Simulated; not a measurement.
# InWS3: from a guess to a relaxed structure

Aim: relax a trial structure of InWS3 and see where it ends.

Method: DFT PBE, scalar-relativistic, plane waves, PAW.

1 further run of the same task is left out (set aside as unsound or not needed). Runs told in other sessions of the task aren't counted.

## 1. The system as given

Symmetry: P6_3/mmc, No. 194, hexagonal system. The conventional cell has a = 7.007 Å, b = 7.007 Å, c = 6.147 Å, α = 90.00°, β = 90.00°, γ = 120.00°. In (site symmetry -6m2) has 12 S at 3.51 to 3.74 Å in its first shell of neighbours. W (site symmetry -3m) is surrounded by 6 S at 2.46 Å. S (site symmetry mm2) is surrounded by 2 W at 2.46 Å and 2 In at 3.51 Å.

Coordinates:

```cif
data_structure
_symmetry_space_group_name_H-M 'P 1'
_symmetry_Int_Tables_number 1
_cell_length_a 7.0074
_cell_length_b 7.0074
_cell_length_c 6.1472
_cell_angle_alpha 90.000
_cell_angle_beta 90.000
_cell_angle_gamma 120.000
_cell_volume 261.41
loop_
_atom_site_label
_atom_site_type_symbol
_atom_site_fract_x
_atom_site_fract_y
_atom_site_fract_z
_atom_site_occupancy
In1 In 0.33333 0.66667 0.75000 1
In2 In 0.66667 0.33333 0.25000 1
W1 W 0.00000 0.00000 0.00000 1
W2 W 0.00000 0.00000 0.50000 1
S1 S 0.15810 0.84190 0.25000 1
S2 S 0.84190 0.68381 0.75000 1
S3 S 0.31619 0.15810 0.75000 1
S4 S 0.84190 0.15810 0.75000 1
S5 S 0.68381 0.84190 0.25000 1
S6 S 0.15810 0.31619 0.25000 1
```

A structure generator made this guess: species swapped into a database cell of Ba3BiN (P6_3/mmc, No. 194), with S on the Ba sites, In on the Bi sites and W on the N sites. The dimensions are guesses.

## 2. The guess as it stands, on a coarse mesh

Contents of input.yaml:

```yaml
crystal:
  lattice:
    - [7.00738368, 0.0, 0.0]
    - [-3.50369184, 6.06857228, 0.0]
    - [0.0, 0.0, 6.1471939]
  atoms:
    - { symbol: In, position: [0.33333333, 0.66666667, 0.75] }
    - { symbol: In, position: [0.66666667, 0.33333333, 0.25] }
    - { symbol: W, position: [0.0, 0.0, 0.0] }
    - { symbol: W, position: [0.0, 0.0, 0.5] }
    - { symbol: S, position: [0.15809636, 0.84190364, 0.25] }
    - { symbol: S, position: [0.84190364, 0.68380728, 0.75] }
    - { symbol: S, position: [0.31619272, 0.15809636, 0.75] }
    - { symbol: S, position: [0.84190364, 0.15809636, 0.75] }
    - { symbol: S, position: [0.68380728, 0.84190364, 0.25] }
    - { symbol: S, position: [0.15809636, 0.31619272, 0.25] }
basis:
  ecutwfc: 420
kpoints:
  mp_grid: { grid: [3, 3, 4] }
hamiltonian:
  xc: pbe
scf:
  occupations: { method: gaussian, width: 0.1 }
  lower_state_search: "off"
output:
  forces: true
  stress: true
  eigenvalues: true
```

The run is started by

```sh
$ dft run input.yaml --threads 1 --pin off --max-ram 2560MiB --backend cpu --events-out ev --progress --plain --runs-dir out
```

The log of the run, shortened:

```text
[...]
SCF converged after 7 iterations
Free energy (F): -37380.486647 eV
[...]
E sigma→0 (E₀):  -37380.470510 eV
Entropy (-TS):   -0.032274 eV (-3.227 meV/atom)
Fermi energy:    6.457116 eV
[...]
--- Forces (eV/Å), atoms counted from 1 ---
  atom   1  In     0.00000000    -0.00000000     0.00000000
  atom   2  In     0.00000000     0.00000000     0.00000000
  atom   3  W      0.00000000    -0.00000000     0.00000000
  atom   4  W      0.00000000     0.00000000     0.00000000
  atom   5  S     -0.40053031     0.23124628     0.00000000
  atom   6  S      0.00000000     0.46249257     0.00000000
  atom   7  S     -0.40053031    -0.23124628     0.00000000
  atom   8  S      0.40053031    -0.23124628     0.00000000
[...]
--- Stress (GPa, compression-positive) ---
       -2.781591       0.000000       0.000000
       -0.000000      -2.781591       0.000000
        0.000000       0.000000      -7.655447
  P = ⅓ Tr σ = -4.4062 GPa (-44.062 kbar)
--- Band table (eV; the first three rows and the last of 9) ---
[...]
```

It took 20 s on 1 thread of Intel Xeon at 2.50GHz (Skylake/Cascade Lake), shared host; peak memory 0.55 GiB.

Read-out: pressure -4.4 GPa, largest force 0.46 eV/Å, gap on this mesh none (metal). A guess like this is first relaxed loosely on the coarse mesh.

## 3. Rough relaxation on the coarse mesh

input.yaml, as its differences from that of step 2:

```diff
@@ -29 +29,9 @@
   eigenvalues: true
+  populations: true
+magnetization:
+  spin_polarized: true
+relax:
+  adjacent_minimum: "off"
+  f_tol: 0.04
+  max_steps: 70
+  cell: { stress_tol: 0.4 }
```

The run is started by

```sh
$ dft run input.yaml --threads 1 --pin off --max-ram 2560MiB --backend cpu --events-out ev --progress --plain --runs-dir out
```

The log of the run:

```text
Warning: RAYON_NUM_THREADS=1 ignored (pool sized by the plan → 1); use --threads N
band count auto-derived: 59 (N_el = 90.0; filled up to band 45; 55 by the electrons, moments and atoms)
Engine: dft, x86_64-unknown-linux-gnu
Pseudopotentials: kind: paw
Pseudopotential: In, paw, valence charge 13, recommended cutoff 420 eV (normal), In.paw
Pseudopotential: W, paw, valence charge 14, recommended cutoff 420 eV (normal), W.paw
Pseudopotential: S, paw, valence charge 6, recommended cutoff 420 eV (normal), S.paw
Functional definition: PBE
  parameter kappa = 0.804
  parameter beta = 0.06672455060314922
  exchange = pbe_x(kappa = kappa, mu = beta*pi^2/3)
  correlation = pbe_c(beta = beta)
Crystal: 10 atoms, lattice volume = 261.408 Å³
Basis set: ecut = 420 eV, 5127 PW (Γ), exchange–correlation on 96×96×90 points (8 copies of the dense FFT grid, shifted against one another)
Bands: 59, of which v1, the nominal top of the filled ones, is band 45 counted from 1 (44 counted from 0)
Symmetry: 24 space group operations
Space group: P63/mmc (ITA 194), of the structure as read, at distance tolerance 6.4e-5 Å
k-points: 9 of 36
Non-local potential: In, projectors of the file, l = 0: 2, l = 1: 2, l = 2: 2, l = 3: 2
Non-local potential: W, projectors of the file, l = 0: 3, l = 1: 2, l = 2: 2, l = 3: 1
Non-local potential: S, projectors of the file, l = 0: 2, l = 1: 2, l = 2: 2
PAW form: soft (Blöchl's): semilocal exchange-correlation on the pseudo side does not see the compensation charge
PAW one-centre angular grid: In, 590 points (default); XC on 64 Gauss nodes
PAW one-centre angular grid: W, 590 points (default); XC on 64 Gauss nodes
PAW one-centre angular grid: S, 110 points (default); XC on 64 Gauss nodes
Initial density: superposition of atomic densities (chi_scale 0.1, normalization cell, long waves kept (reshape's long-wave potential 0.07 eV rms))
Initial wavefunctions: pseudopotential atomic-orbital guess
Functional: x = pbe(κ = 0.804, μ = 0.2195149727645171), c = pbe(β = 0.06672455060314922)
SCF iter   1: F=—  HF=-37383.513667 eV  |F-HF|=—  |Δ(HF+E_count)|=         —  Δρ=2.68e-2 (↑2.68e-2 ↓2.68e-2)  dr2=1.48e1  dr2_m=0.00e0  M=0.000 μB ∫|m|=0.000 μB  β_m=0.30  ethr=3.10e-3  ⟨swp⟩=6.9  Hψ=2073  notcnv=0
preconditioner: auto → Kerker (q_TF=auto, 2.284 Å⁻¹)  [metal: Δε(μ)=0.068 eV  Ē_g=10.976 eV  σ=0.100 eV  W_gap=0.35  n_scr=46 (ndim 8)  ℏωp=19.8 eV  f_vac=0.000  D(μ)=5.60/eV (n_scr^D=26)]
spin=Collinear: Kerker preconditioning applied to the charge; magnetization (m = ρ↑ − ρ↓) channel mixes plain (no charge-response kernel on spin).
SCF iter   2: F=—  HF=-37381.160500 eV  |F-HF|=—  |Δ(HF+E_count)|=    2.35e0  Δρ=1.51e-2 (↑1.51e-2 ↓1.51e-2)  dr2=3.77e0  dr2_m=0.00e0  M=0.000 μB ∫|m|=0.000 μB  β_m=0.46  ethr=3.10e-3  ⟨swp⟩=3.4  Hψ=1021  notcnv=0  defer=31
SCF iter   3: F=—  HF=-37374.012911 eV  |F-HF|=—  |Δ(HF+E_count)|=    7.15e0  Δρ=4.57e-2 (↑4.57e-2 ↓3.05e-2)  dr2=1.07e1  dr2_m=2.62e0  M=9.056 μB ∫|m|=9.060 μB  ethr=3.10e-3  ⟨swp⟩=4.0  Hψ=1098  notcnv=0  defer=37
Mixer restart at iter 3: flushing history
SCF iter   4: F=—  HF=-37379.295371 eV  |F-HF|=—  |Δ(HF+E_count)|=         —  Δρ=2.24e-2 (↑2.13e-2 ↓2.24e-2)  dr2=1.43e0  dr2_m=9.80e-1  M=2.588 μB ∫|m|=2.783 μB  β_m=0.46  ethr=3.10e-3  ⟨swp⟩=4.2  Hψ=2177  notcnv=0  defer=57
SCF iter   5: F=—  HF=-37379.957746 eV  |F-HF|=—  |Δ(HF+E_count)|=   6.62e-1  Δρ=1.57e-2 (↑1.57e-2 ↓1.52e-2)  dr2=2.00e-1  dr2_m=5.43e-1  M=1.602 μB ∫|m|=1.853 μB  β_m=0.63  ethr=1.59e-3  ⟨swp⟩=2.0  Hψ=1374  notcnv=0  defer=105
SCF iter   6: F=—  HF=-37380.397236 eV  |F-HF|=—  |Δ(HF+E_count)|=   4.39e-1  Δρ=6.75e-3 (↑6.43e-3 ↓6.75e-3)  dr2=4.34e-2  dr2_m=9.66e-2  M=1.488 μB ∫|m|=1.700 μB  β_m=0.82  ethr=2.22e-4  ⟨swp⟩=2.1  Hψ=1604  notcnv=0  defer=110
SCF iter   7: F=—  HF=-37380.510979 eV  |F-HF|=—  |Δ(HF+E_count)|=   1.14e-1  Δρ=1.00e-3 (↑7.69e-4 ↓1.00e-3)  dr2=8.07e-3  dr2_m=5.73e-4  M=1.261 μB ∫|m|=1.628 μB  β_m=0.85  ethr=4.82e-5  ⟨swp⟩=2.1  Hψ=1813  notcnv=0  defer=110
SCF iter   8: F=—  HF=-37380.511962 eV  |F-HF|=—  |Δ(HF+E_count)|=   9.83e-4  Δρ=3.98e-4 (↑3.10e-4 ↓3.98e-4)  dr2=1.60e-3  dr2_m=1.03e-4  M=1.254 μB ∫|m|=1.601 μB  β_m=0.92  ethr=8.97e-6  ⟨swp⟩=1.8  Hψ=1247  notcnv=0  defer=102
SCF iter   9: F=—  HF=-37380.512685 eV  |F-HF|=—  |Δ(HF+E_count)|=   7.23e-4  Δρ=8.19e-5 (↑7.70e-5 ↓8.19e-5)  dr2=1.03e-4  dr2_m=6.03e-6  M=1.244 μB ∫|m|=1.572 μB  β_m=0.96  ethr=1.78e-6  ⟨swp⟩=2.1  Hψ=1358  notcnv=0  defer=102
SCF iter  10: F=—  HF=-37380.512780 eV  |F-HF|=—  |Δ(HF+E_count)|=   9.52e-5  Δρ=2.14e-5 (↑1.88e-5 ↓2.14e-5)  dr2=7.38e-6  dr2_m=2.23e-7  M=1.238 μB ∫|m|=1.560 μB  β_m=0.98  ethr=1.15e-7  ⟨swp⟩=2.0  Hψ=1610  notcnv=0  defer=102
SCF iter  11: F=—  HF=-37380.512903 eV  |F-HF|=—  |Δ(HF+E_count)|=   1.23e-4  Δρ=8.57e-6 (↑7.95e-6 ↓8.57e-6)  dr2=1.23e-6  dr2_m=6.51e-9  M=1.237 μB ∫|m|=1.559 μB  β_m=0.99  ethr=8.20e-9  ⟨swp⟩=2.0  Hψ=1656  notcnv=0  defer=104
SCF iter  12: F=—  HF=-37380.512903 eV  |F-HF|=—  |Δ(HF+E_count)|=   3.55e-7  Δρ=3.47e-6 (↑3.47e-6 ↓2.85e-6)  dr2=2.51e-7  dr2_m=1.76e-9  M=1.237 μB ∫|m|=1.558 μB  β_m=1.00  ethr=1.37e-9  ⟨swp⟩=2.0  Hψ=1602  notcnv=0  defer=104
iter 13 did not close the SCF: its close was put off until two iterations running show no level that it waits for move by more than its bar (scf_convergence_deferred on its scf_iter line)
SCF iter  13: F=-37380.512903 eV  HF=-37380.512903 eV  |F-HF|=3.77e-9  |Δ(HF+E_count)|=   2.13e-8  Δρ=6.40e-7 (↑6.40e-7 ↓6.33e-7)  dr2=4.21e-9  dr2_m=2.23e-10  M=1.237 μB ∫|m|=1.558 μB  β_m=1.00  ethr=1.11e-10  ⟨swp⟩=11.4  Hψ=4611  notcnv=0
iter 14 did not close the SCF: its close was put off until two iterations running show no level that it waits for move by more than its bar (scf_convergence_deferred on its scf_iter line)
SCF iter  14: F=-37380.512903 eV  HF=-37380.512903 eV  |F-HF|=2.04e-10  |Δ(HF+E_count)|=   4.53e-9  Δρ=2.37e-7 (↑2.37e-7 ↓1.61e-7)  dr2=5.67e-10  dr2_m=2.54e-11  M=1.237 μB ∫|m|=1.558 μB  β_m=1.00  ethr=4.68e-12  ⟨swp⟩=1.0  Hψ=2485  notcnv=0
SCF iter  15: F=-37380.512903 eV  HF=-37380.512903 eV  |F-HF|=0.00e0  |Δ(HF+E_count)|=  5.09e-10  Δρ=6.18e-8 (↑5.10e-8 ↓6.18e-8)  dr2=4.59e-11  dr2_m=8.76e-13  M=1.237 μB ∫|m|=1.558 μB  ethr=1.00e-12  ⟨swp⟩=1.0  Hψ=2430  notcnv=0
SCF 1 converged in 15 iterations: F = -37380.512903 eV  dr2 = 4.59e-11
relax step   1: F+E_penalty+E_count = -37380.51290291 eV  Δ(F+E_penalty+E_count) = +0.000e0 eV  max|allowed force component| = 4.123e-1 eV/Å  Δτ_max = 0.0000 Å  P = -4.190 GPa  Ω = 261.408 Å³  (15 SCF iters, accepted)
[... 19 lines left out ...]
relax step   2: F+E_penalty+E_count = -37380.89283204 eV  Δ(F+E_penalty+E_count) = -3.799e-1 eV  max|allowed force component| = 3.590e-1 eV/Å  Δτ_max = 0.0070 Å  P = -0.048 GPa  Ω = 246.181 Å³  energy of the carried Pulay correction = +1.996e-3 eV  (9 SCF iters, dr2 threshold 1.00e-6 eV, accepted)
[... 19 lines left out ...]
relax step   3: F+E_penalty+E_count = -37381.01411367 eV  Δ(F+E_penalty+E_count) = -1.213e-1 eV  max|allowed force component| = 1.126e-1 eV/Å  Δτ_max = 0.0702 Å  P = -0.144 GPa  Ω = 233.498 Å³  energy of the carried Pulay correction = +3.752e-3 eV  (11 SCF iters, dr2 threshold 1.00e-6 eV, accepted)
[... 12 lines left out ...]
relax step   4: F+E_penalty+E_count = -37380.84485436 eV  Δ(F+E_penalty+E_count) = +1.693e-1 eV  max|allowed force component| = 3.728e-1 eV/Å  Δτ_max = 0.0574 Å  P = +0.843 GPa  Ω = 223.033 Å³  energy of the carried Pulay correction = +5.271e-3 eV  (6 SCF iters, dr2 threshold 1.00e-6 eV, rejected (line search))
[... 14 lines left out ...]
relax step   5: F+E_penalty+E_count = -37381.02780228 eV  Δ(F+E_penalty+E_count) = -1.369e-2 eV  max|allowed force component| = 2.582e-3 eV/Å  Δτ_max = 0.0128 Å  P = -0.082 GPa  Ω = 231.329 Å³  energy of the carried Pulay correction = +4.062e-3 eV  (8 SCF iters, accepted)
[... 11 lines left out ...]
relax step   6: F+E_penalty+E_count = -37381.02442672 eV  Δ(F+E_penalty+E_count) = +3.376e-3 eV  max|allowed force component| = 2.819e-3 eV/Å  Δτ_max = 0.0000 Å  P = -0.087 GPa  Ω = 231.329 Å³  stress off target by 2.48e-1 GPa  SCF on the basis re-selected at this cell (its energy is not comparable with the rows above)  (5 SCF iters)
basis re-selected at this cell: Δ(F+E_penalty+E_count) = +3.376e-3 eV, ΔP = -0.005 GPa vs the last step (what re-selecting the basis moved, of the pressure what is left beyond the Pulay correction that the steps carried, after the strain that the cell walked since its last selection, with what the two solves' SCF thresholds leave and, on support functions, any second-order correction that the steps lacked; it is no measure of the basis error at this ecutwfc). The dense FFT grid was sized anew with the basis: this SCF ran on 48×48×40 points, the steps before it on 48×48×45, so part of this shift can come from that change (see relax.cell in the input reference). This SCF's stress stands 2.48e-1 GPa from its target on what of the cell is left free (relax.cell.stress_tol is 4.00e-1 GPa) and its largest allowed force component is 2.82e-3 eV/Å (relax.f_tol is 4.00e-2 eV/Å): within both
SCF converged after 5 iterations
Magnetization: 0.0000 μB (45.0000 up, 45.0000 down)
Absolute magnetization: 0.0000 μB (∫|ρ↑−ρ↓|, with the PAW one-centre terms)
Spin contamination: 0.0000 ħ² per cell (⟨S²⟩ above its minimum at these occupations)
Per-site moments (μB) at R_I (Å): [(-4.799006287985877e-10, 1.4211612782642113), (-4.799004841777143e-10, 1.4211612782642111), (6.954011652666388e-8, 1.000256976390933), (6.954011651133141e-8, 1.000256976390933), (-1.5739633413347115e-8, 1.000256976390933), (-1.5739633331510586e-8, 1.000256976390934), (-1.573963346548638e-8, 1.0002569763909333), (-1.573963338484807e-8, 1.000256976390933), (-1.5739633463991625e-8, 1.000256976390933), (-1.5739633378839188e-8, 1.0002569763909335)]
Free energy (F): -37381.024427 eV
Harris-Foulkes:  -37381.024427 eV  (|F-HF|=1.14e-9)
Internal energy: -37381.014630 eV  (E = F + TS)
E sigma→0 (E₀):  -37381.019529 eV
Entropy (-TS):   -0.009796 eV (-0.980 meV/atom)
Fermi energy:    8.114230 eV
--- Per-component energies (eV) ---
  E_band       = -629.885889
  E_kinetic    = 2010.879620
  E_local      = -6382.422161  (includes V_loc(G=0)·N_el)
  E_nonlocal   = 902.845258
  E_hartree    = 2451.160247
  E_xc         = -1545.063810
  E_vxc        = -1196.500456  (∫ρ·V_xc dr)
  E_paw        = -29024.334215  (= ΣΔE_a)
  E_vpaw       = -867.010688  (= ΣTr[D̂ρ^β])
  E_aug_tail   = -0.000065  (compensation charges beyond the density's cutoff)
  E_ewald      = -5794.079505
  E_smearing   = -0.009796  (= −TS)
  E_closure    = 0.000000  (closes the sum)
  Σ components = -37381.024427   (vs F -37381.024427, Δ=0.00e0)
--- Forces (eV/Å), atoms counted from 1 ---
  atom   1  In     0.00000000    -0.00000000     0.00000000
  atom   2  In     0.00000000     0.00000000    -0.00000000
  atom   3  W      0.00000000    -0.00000000     0.00000000
  atom   4  W     -0.00000000     0.00000000     0.00000000
  atom   5  S      0.00244123    -0.00140945     0.00000000
  atom   6  S     -0.00000000    -0.00281889    -0.00000000
  atom   7  S      0.00244123     0.00140945    -0.00000000
  atom   8  S     -0.00244123     0.00140945    -0.00000000
  atom   9  S     -0.00244123    -0.00140945     0.00000000
  atom  10  S      0.00000000     0.00281889     0.00000000
  max |Σ_I F_I| component: 1.73e-17 eV/Å
--- Stress (GPa, compression-positive) ---
       -0.006934       0.000000       0.000000
        0.000000      -0.006934       0.000000
        0.000000       0.000000      -0.248315
  P = ⅓ Tr σ = -0.0874 GPa (-0.874 kbar)
--- Band table (eV; the first three rows and the last of 18) ---
  k-point 0 ↑: bands = ["-67.2200", "-67.1745", "-31.7826", "-31.4642", "-31.4642", "-31.3705", "-31.3705", "-31.0356", "-6.2477", "-6.2246", "-6.2201", "-6.2201", "-6.2148", "-6.2148", "-6.2128", "-6.2128", "-6.2023", "-6.2023", "-6.1013", "-4.5738", "-4.5738", "-4.3013", "-4.3013", "-4.1984", "1.0248", "2.0822", "2.4028", "2.4028", "3.2592", "4.0528", "4.0528", "4.6997", "4.6997", "4.7608", "4.8660", "4.8660", "4.8999", "4.8999", "5.3076", "5.7493", "6.3518", "6.6854", "6.6854", "6.6874", "7.6780", "7.8808", "7.8808", "8.3888", "8.3888", "9.3172", "10.8862", "10.8862", "11.8211", "12.4247", "12.4247", "12.7037", "12.7037", "12.7242", "13.7580"]
[... 3 lines left out ...]
--- Relaxed structure (5 steps of the walk, 4 accepted, 1 SCFs on fresh bases) ---
  F+E_penalty+E_count = -37381.02442672 eV   max|allowed force component| = 2.819e-3 eV/Å   (the final SCF, on the basis selected at the relaxed cell)
  cell:  # Å, volume = 231.3286 Å³
    - [6.906632510294258, 1.1256982684073502e-33, 6.3320527597913445e-34]
    - [-3.453316255147129, 5.981319208518316, -3.7753284407937463e-34]
    - [5.554763072784467e-34, -6.171958969760518e-35, 5.599714982940555]
  atoms:
    - { symbol: In, position: [0.33333333333333326, 0.6666666666666665, 0.75] }
    - { symbol: In, position: [0.6666666666666666, 0.33333333333333326, 0.24999999999999997] }
    - { symbol: W, position: [8.767094829982352e-20, 2.0009754800008248e-19, 0.0] }
    - { symbol: W, position: [8.767094829982357e-20, 2.0009754800008272e-19, 0.49999999999999994] }
    - { symbol: S, position: [0.16551050688920604, 0.8344894931107939, 0.24999999999999997] }
    - { symbol: S, position: [0.8344894931107938, 0.6689789862215876, 0.75] }
    - { symbol: S, position: [0.3310210137784122, 0.1655105068892061, 0.75] }
    - { symbol: S, position: [0.834489493110794, 0.1655105068892061, 0.75] }
    - { symbol: S, position: [0.6689789862215878, 0.8344894931107939, 0.24999999999999997] }
    - { symbol: S, position: [0.1655105068892061, 0.3310210137784122, 0.24999999999999997] }
--- Löwdin populations: 10 sites ---
  site symbol       q [e]    m [muB]
     0     In     12.7599     0.0000
     1     In     12.7599     0.0000
     2      W     13.2289     0.0000
     3      W     13.2289     0.0000
     4      S      6.2587    -0.0000
     5      S      6.2587    -0.0000
     6      S      6.2587    -0.0000
     7      S      6.2587    -0.0000
     8      S      6.2587    -0.0000
     9      S      6.2587    -0.0000
  spilling = 0.005224 (of n_electrons = 90.000000)
```

Wall time 5.2 min (1 thread of Intel Xeon at 2.50GHz (Skylake/Cascade Lake), shared host); peak memory 0.72 GiB.

Relaxation path:

| step | E - E(step 1) (eV/cell) | largest force component (eV/Å) | pressure (GPa) | volume (Å³) |
| --- | --- | --- | --- | --- |
| 1 | 0.0000 | 0.4123 | -4.19 | 261.41 |
| 2 | -0.3799 | 0.3590 | -0.05 | 246.18 |
| 3 | -0.5012 | 0.1126 | -0.14 | 233.50 |
| 4 | -0.3320 | 0.3728 | 0.84 | 223.03 |
| 5 | -0.5149 | 0.0026 | -0.08 | 231.33 |
| 6 | -0.5115 | 0.0028 | -0.09 | 231.33 |

Step 1 is the start. Step 6 repeats the geometry before it on a plane-wave basis chosen anew for that cell, so its energy need not be comparable with the rows above. Step 4 was tried and not accepted.

|  | before | after | change |
| --- | --- | --- | --- |
| a (Å) | 7.007 | 6.907 | -1.4 % |
| b (Å) | 7.007 | 6.907 | -1.4 % |
| c (Å) | 6.147 | 5.600 | -8.9 % |
| volume (Å³/atom) | 26.14 | 23.13 | -11.5 % |
| shortest distance (Å) | 2.458 | 2.425 | -1.4 % |
| space group (0.01 Å) | P6_3/mmc | P6_3/mmc | same |

Forces and stress were held to the start's 24 operations: a distortion of lower symmetry was not tested.

Per atom:

```
atom  Löwdin electrons
 In1             12.76
 In2             12.76
  W3             13.23
  W4             13.23
  S5              6.26
  S6              6.26
  S7              6.26
  S8              6.26
  S9              6.26
 S10              6.26
```

The Löwdin counts miss 0.47 of the 90 electrons, which the atomic orbitals do not span, so they are no charges.

(Part 1 of 3 ends here.)
